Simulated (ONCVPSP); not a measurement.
# Nitrogen: generating and testing an ONCV potential

Do these settings give a usable potential? It is generated, then checked for transferability, scattering, ghosts and hardness.

Method: ONCVPSP 4.0.1, PBEsol, scalar-relativistic.

**1. The atom and the settings**

The settings as typed:

* element: nitrogen (N, Z = 7)
* type: optimised norm-conserving Vanderbilt (ONCV)
* frozen core: [He]
* valence charge: 5
* reference configuration: 2s2 2p3
* partial waves: 2s: rc 1.00 bohr, ncon 4, nbas 9, qcut 5.7 1/bohr, 2 projectors, debl 2.6 Ha; 2p: rc 1.35 bohr, ncon 4, nbas 8, qcut 11.7 1/bohr, 2 projectors, debl 2.3 Ha; d scattering state at 0.38 Ha: rc 1.10 bohr, ncon 4, nbas 8, qcut 9.1 1/bohr, 2 projectors, debl 1.2 Ha
* local potential: polynomial inside 0.90 bohr (lpopt 5, dvloc0 0 Ha)
* core correction: not asked for

The nodes and maxima of the atom's own shells, from an earlier all-electron run, set the scale for the radii.

All-electron outer shells of the reference configuration (PBEsol, scalar-relativistic, ld1.x):

```json
{"shell": "1s", "level (eV)": "-383.09", "outermost node (bohr)": "–", "outermost maximum (bohr)": "0.15"}
{"shell": "2s", "level (eV)": "-18.46", "outermost node (bohr)": "0.32", "outermost maximum (bohr)": "1.02"}
{"shell": "2p", "level (eV)": "-7.04", "outermost node (bohr)": "–", "outermost maximum (bohr)": "0.98"}
```

**2. Generation**

N.dat reads:

```
# ATOM AND REFERENCE CONFIGURATION
# atsym  z   nc   nv     iexc    psfile
  N 7.00    1    2  -116133      upf
#
#   n    l    f
    1    0    2.00
    2    0    2.00
    2    1    3.00
#
# PSEUDOPOTENTIAL AND OPTIMIZATION
# lmax
    2
#
#   l,   rc,      ep,       ncon, nbas, qcut
    0    1.00    0.00    4    9    5.70
    1    1.35    0.00    4    8   11.70
    2    1.10    0.38    4    8    9.10
#
# LOCAL POTENTIAL
# lloc, lpopt,  rc(5),   dvloc0
    4    5    0.90    0.00
#
# VANDERBILT-KLEINMAN-BYLANDER PROJECTORs
# l, nproj, debl
    0    2    2.60
    1    2    2.30
    2    2    1.20
#
# MODEL CORE CHARGE
# icmod, fcfact, rcfact
    0    0.00    0.00
#
# LOG DERIVATIVE ANALYSIS
# epsh1, epsh2, depsh
   -2.00    5.00    0.02
#
# OUTPUT GRID
# rlmax, drl
    6.00    0.01
#
# TEST CONFIGURATIONS
# ncnf
    4
# nvcnf
#   n    l    f
    2
    2    0    2.00
    2    1    2.00
#
    2
    2    0    2.00
    2    1    1.00
#
    2
    2    0    2.00
    2    1    0.00
#
    2
    2    0    2.00
    2    1    2.50
#
```

Started as:

```sh
oncvpsp.x < N.dat > N.out
```

Output in N.out (without the consistency checks and plot data):

```text
ONCVPSP  (Optimized Norm-Conservinng Vanderbilt PSeudopotential)
scalar-relativistic version 4.0.1

#   n    l    f        energy (Ha)
    1    0    2.00    -1.4078261E+01
    2    0    2.00    -6.7823740E-01
    2    1    3.00    -2.5857614E-01

Reference configufation results
  iterations    23
  all-electron total energy (Ha)   -5.42417131D+01

Begin loop to  construct optimized pseudo wave functions
and semi-local pseudopoentials for all angular momenta

   Wellstate for l =  0  n =  4
     eigenvalue =   1.9218
     asymptotic potential =   2.4218
     half-point radius =  3.4563

Calculating optimized projector #   1

 for l=   0

    Fraction of norm inside rc  0.330177
    Optimizing pswf for qcut=   5.68 a_B^-1,  ecut=  16.14 Ha
    Residual kinetic energy error=  6.87D-03 Ha

    Energy error per electron        Cutoff
         Ha          eV             Ha
         0.01000     0.27211       14.38
         0.00100     0.02721       84.94
         0.00010     0.00272      226.70
         0.00001     0.00027      262.76

Calculating optimized projector #   2

 for l=   0

    Fraction of norm inside rc  0.066366
    Optimizing pswf for qcut=   5.68 a_B^-1,  ecut=  16.14 Ha
    Residual kinetic energy error=  4.44D-03 Ha

    Energy error per electron        Cutoff
         Ha          eV             Ha
         0.01000     0.27211       12.55
         0.00100     0.02721       23.60
         0.00010     0.00272      125.58
         0.00001     0.00027      298.70

   Wellstate for l =  1  n =  4
     eigenvalue =   2.0414
     asymptotic potential =   2.5414
     half-point radius =  3.4811

Calculating optimized projector #   1

 for l=   1

    Fraction of norm inside rc  0.525341
    Optimizing pswf for qcut=  11.71 a_B^-1,  ecut=  68.53 Ha
    Residual kinetic energy error=  8.78D-09 Ha

    Energy error per electron        Cutoff
         Ha          eV             Ha
         0.01000     0.27211       25.92
         0.00100     0.02721       36.77
         0.00010     0.00272       45.48
         0.00001     0.00027       52.78

Calculating optimized projector #   2

 for l=   1

    Fraction of norm inside rc  0.093955
    Optimizing pswf for qcut=  11.71 a_B^-1,  ecut=  68.53 Ha
    Residual kinetic energy error=  5.92D-08 Ha

    Energy error per electron        Cutoff
         Ha          eV             Ha
         0.01000     0.27211       26.71
         0.00100     0.02721       38.48
         0.00010     0.00272       48.06
         0.00001     0.00027       55.89

   Wellstate for l =  2  n =  3
     eigenvalue =   0.3800
     asymptotic potential =   0.8800
     half-point radius =  6.1385

   Wellstate for l =  2  n =  4
     eigenvalue =   1.5800
     asymptotic potential =   2.0800
     half-point radius =  3.9356

Calculating optimized projector #   1

 for l=   2

    Fraction of norm inside rc  0.003171
    Optimizing pswf for qcut=   9.11 a_B^-1,  ecut=  41.49 Ha
    Residual kinetic energy error=  2.96D-07 Ha

    Energy error per electron        Cutoff
         Ha          eV             Ha
         0.01000     0.27211        1.96
         0.00100     0.02721        6.38
         0.00010     0.00272       15.08
         0.00001     0.00027       26.16

Calculating optimized projector #   2

 for l=   2

    Fraction of norm inside rc  0.037851
    Optimizing pswf for qcut=   9.11 a_B^-1,  ecut=  41.49 Ha
    Residual kinetic energy error=  6.22D-06 Ha

    Energy error per electron        Cutoff
         Ha          eV             Ha
         0.01000     0.27211        8.85
         0.00100     0.02721       18.48
         0.00010     0.00272       29.72
         0.00001     0.00027       39.58

Construct Vanderbilt / Kleinmman-Bylander projectors

B matrix Hermiticity error, ll=   0
   1   2   -1.1577E-04

  Orthonormal projector coefficients  1.2673E+01  4.5742E+00

B matrix Hermiticity error, ll=   1
   1   2   -8.6631E-05

  Orthonormal projector coefficients -3.7492E+00 -7.0670E-01

B matrix Hermiticity error, ll=   2
   1   2    1.9334E-06

  Orthonormal projector coefficients -6.0059E+00 -5.6573E-01

Pseudoatom total energy   -9.615623

Diagnostic tests using Vanderbilt-Kleinman-Bylander pseudopotentials
  1 or more projectors used as specified by nproj input data

   l    rcore       rmatch      e in        delta e   norm test  slope test

   0   1.0028271   1.0332751  -0.6782374  -0.0000102   1.0000380   1.0002636
   0   1.0028271   1.0332751   1.9217626   0.0000102   1.0001913   1.0001913

   1   1.3524621   1.3935258  -0.2585761  -0.0000033   1.0000260   1.0000375
   1   1.3524621   1.3935258   2.0414239   0.0000081   1.0001295   1.0001295

   2   1.1035545   1.1370608   0.3800000   0.0000161   1.0000593   1.0000593
   2   1.1035545   1.1370608   1.5800000   0.0000350   1.0000821   1.0000821

 Testing for bound ghosts
   n   l    E NL Schr. Eq   E Basis Diag.   E Cutoff

   1   0       -0.678248       -0.638999    344.99

   2   1       -0.258579       -0.244345    164.89

 Testing for highly-localized positive-energy ghosts
       l    <radius>/rc     E Basis Diag.   E Cutoff

Test configuration 0

   n   l     f        eae           eps        diff
   1   0  2.0000  -14.07826094
   2   0  2.0000   -0.67823740   -0.67824755   -1.02D-05
   2   1  3.0000   -0.25857614   -0.25857942   -3.28D-06

    Total energies and differences
      AE_ref= -5.42417131D+01  AE_tst= -5.42417131D+01  dif=  0.00D+00
      PS_ref= -9.61562312D+00  PS_tst= -9.61562312D+00  dif= -3.55D-15
      PSP excitation error=  3.55D-15

Test configuration 1

   n   l     f        eae           eps        diff
   1   0  2.0000  -14.70031204
   2   0  2.0000   -1.18720198   -1.18735756   -1.56D-04
   2   1  2.0000   -0.75697434   -0.75610361    8.71D-04

    Total energies and differences
      AE_ref= -5.42417131D+01  AE_tst= -5.37448299D+01  dif=  4.97D-01
      PS_ref= -9.61562312D+00  PS_tst= -9.11901263D+00  dif=  4.97D-01
      PSP excitation error=  2.73D-04

Test configuration 2

   n   l     f        eae           eps        diff
   1   0  2.0000  -15.51414266
   2   0  2.0000   -1.79931263   -1.79826578    1.05D-03
   2   1  1.0000   -1.37310305   -1.36802290    5.08D-03

    Total energies and differences
      AE_ref= -5.42417131D+01  AE_tst= -5.26887532D+01  dif=  1.55D+00
      PS_ref= -9.61562312D+00  PS_tst= -8.06543595D+00  dif=  1.55D+00
      PSP excitation error=  2.77D-03

Test configuration 3

   n   l     f        eae           eps        diff
   1   0  2.0000  -16.50284249
   2   0  2.0000   -2.49361961   -2.48615954    7.46D-03

    Total energies and differences
      AE_ref= -5.42417131D+01  AE_tst= -5.09657752D+01  dif=  3.28D+00
      PS_ref= -9.61562312D+00  PS_tst= -6.35306841D+00  dif=  3.26D+00
      PSP excitation error=  1.34D-02

Test configuration 4

   n   l     f        eae           eps        diff
   1   0  2.0000  -14.36376756
   2   0  2.0000   -0.91801631   -0.91815763   -1.41D-04
   2   1  2.5000   -0.49148494   -0.49126559    2.19D-04

    Total energies and differences
      AE_ref= -5.42417131D+01  AE_tst= -5.40556603D+01  dif=  1.86D-01
      PS_ref= -9.61562312D+00  PS_tst= -9.42960464D+00  dif=  1.86D-01
      PSP excitation error=  3.43D-05
```

It took 3.2 s on 1 thread of Intel Xeon Platinum 8488C, shared host.

Partial waves on a coarse radial grid (AE all-electron, PS pseudo):

| r (bohr) | 2s AE | 2s PS | 2p AE | 2p PS |
| --- | --- | --- | --- | --- |
| 0.068 | -0.3341 | 0.0616 | 0.0374 | 0.0189 |
| 0.135 | -0.3821 | 0.1258 | 0.1184 | 0.0717 |
| 0.202 | -0.2889 | 0.1926 | 0.2161 | 0.1522 |
| 0.270 | -0.1297 | 0.2605 | 0.3170 | 0.2523 |
| 0.338 | 0.0499 | 0.3300 | 0.4115 | 0.3599 |
| 0.405 | 0.2229 | 0.4032 | 0.4945 | 0.4631 |
| 0.473 | 0.3820 | 0.4810 | 0.5669 | 0.5569 |
| 0.540 | 0.5172 | 0.5554 | 0.6268 | 0.6334 |
| 0.608 | 0.6311 | 0.6263 | 0.6762 | 0.6932 |
| 0.675 | 0.7202 | 0.6947 | 0.7141 | 0.7349 |
| 0.742 | 0.7881 | 0.7628 | 0.7423 | 0.7621 |
| 0.810 | 0.8374 | 0.8239 | 0.7621 | 0.7779 |
| 0.878 | 0.8697 | 0.8662 | 0.7740 | 0.7850 |
| 0.945 | 0.8873 | 0.8870 | 0.7793 | 0.7859 |
| 1.013 | 0.8930 | 0.8929 | 0.7790 | 0.7824 |
| 1.080 | 0.8888 | 0.8888 | 0.7741 | 0.7755 |
| 1.148 | 0.8765 | 0.8765 | 0.7652 | 0.7657 |
| 1.215 | 0.8582 | 0.8582 | 0.7534 | 0.7535 |
| 1.283 | 0.8347 | 0.8346 | 0.7389 | 0.7389 |
| 1.350 | 0.8078 | 0.8078 | 0.7226 | 0.7226 |
| 1.418 | 0.7779 | 0.7779 | 0.7045 | 0.7045 |
| 1.485 | 0.7466 | 0.7465 | 0.6855 | 0.6855 |
| 1.553 | 0.7136 | 0.7136 | 0.6655 | 0.6654 |
| 1.620 | 0.6806 | 0.6806 | 0.6451 | 0.6451 |
| 1.688 | 0.6469 | 0.6469 | 0.6241 | 0.6241 |
| 1.755 | 0.6140 | 0.6140 | 0.6032 | 0.6032 |

**3. The configuration tests of the same run**

Excitation and ionisation energies from 2s2 2p3, with the error of the potential.

```csv
valence configuration,charge,ΔE all-electron (eV),error AE − PS (meV)
2s2 2p2,+1,13.521,+7.4
2s2 2p1,+2,42.258,+75
2s2 2p0,+3,89.143,+365
2s2 2p2.5,+0.5,5.063,+0.9
```

**4. Does it scatter like the atom?**

Taken from the files of the generation run. The phase is arctan(r·R′/R) of the radial function R, unwrapped, with energies in Ha. A pole is an energy at which the radial function vanishes at the test radius. The pseudo phase is shifted by a multiple of π to meet the all-electron one at the reference energy. Levels narrower than the energy grid can be missing from the poles. The last column is the largest difference on the grid between −0.5 and +0.5 Ha.

```tsv
channel	radius (bohr)	reference (Ha)	poles AE	poles PS	window around the reference with phases within 0.05 rad (Ha)	largest difference near zero (rad)
s	1.01	-0.68	4.68	4.68	the whole range	0.000
p	1.37	-0.26	1.14	1.14	the whole range	0.000
d	1.12	0.38	none	none	the whole range	0.000
```

Phases (rad) along the scan:

| E (Ha) | s AE | s PS | p AE | p PS |
| --- | --- | --- | --- | --- |
| -1.98 | -0.041 | -0.041 | 0.838 | 0.838 |
| -1.62 | -0.270 | -0.270 | 0.650 | 0.650 |
| -1.26 | -0.490 | -0.490 | 0.334 | 0.334 |
| -0.90 | -0.682 | -0.682 | -0.157 | -0.157 |
| -0.54 | -0.842 | -0.842 | -0.682 | -0.682 |
| -0.18 | -0.971 | -0.971 | -1.047 | -1.047 |
| 0.18 | -1.075 | -1.075 | -1.269 | -1.269 |
| 0.54 | -1.158 | -1.159 | -1.413 | -1.413 |
| 0.90 | -1.227 | -1.227 | -1.516 | -1.516 |
| 1.26 | -1.284 | -1.284 | -1.598 | -1.598 |
| 1.62 | -1.332 | -1.332 | -1.672 | -1.672 |
| 1.98 | -1.373 | -1.373 | -1.745 | -1.745 |
| 2.34 | -1.409 | -1.409 | -1.825 | -1.825 |
| 2.70 | -1.440 | -1.440 | -1.923 | -1.923 |
| 3.06 | -1.469 | -1.469 | -2.058 | -2.058 |
| 3.42 | -1.494 | -1.494 | -2.263 | -2.262 |
| 3.78 | -1.518 | -1.518 | -2.600 | -2.599 |
| 4.14 | -1.540 | -1.540 | -3.111 | -3.108 |
| 4.50 | -1.561 | -1.561 | -3.630 | -3.627 |
| 4.86 | -1.580 | -1.581 | -3.976 | -3.973 |

**5. Convergence and ghost test**

From the same output: the cutoffs (Ha) at which the residual kinetic energy of the hardest occupied pseudo-wave falls to 1 and 0.1 mHa per electron are 85 Ha and 227 Ha.

The program's own ghost test: no bound ghost flagged; no localised positive-energy state flagged.

Cutoff (Ha) at which the first wave of each channel reaches a given error (Ha per electron):

| error | s | p | d |
| --- | --- | --- | --- |
| 1.0e-02 | 14.4 | 25.9 | 2.0 |
| 3.2e-03 | 22.9 | 31.5 | 3.7 |
| 1.0e-03 | 84.9 | 36.8 | 6.4 |
| 3.2e-04 | 201.8 | 41.2 | 10.2 |
| 1.0e-04 | 226.7 | 45.5 | 15.1 |
| 3.2e-05 | 243.3 | 49.4 | 20.5 |
| 1.0e-05 | 262.8 | 52.8 | 26.2 |

**6. Summary of results**

```
                                                quantity                  value
  cutoffs for 1 and 0.1 mHa per electron, occupied waves       85 Ha and 227 Ha
                                            bound ghosts             none found
                                          GHOST(+) flags     none at low energy
                            largest test error (AE − PS)  +365 meV, for 2s2 2p0
largest phase difference near zero energy, channels read              0.000 rad
```

**Reading.** By total energies transferability is poor: the largest error is 365 meV on 89.1 eV, for 2s2 2p0. That test lies far up in energy; among those under 40 eV, nearer to bonding, the largest error is 7.4 meV. The potential is very hard: the looser tolerance needs 85 Ha. The tighter tolerance needs 227 Ha, and converged work needs a cutoff nearer that. At the looser tolerance the 2s wave is the slowest; 2p needs 37 Ha. The program's ghost test flags no bound state. Near zero energy the phases of the channels with partial waves agree within 0.001 rad.
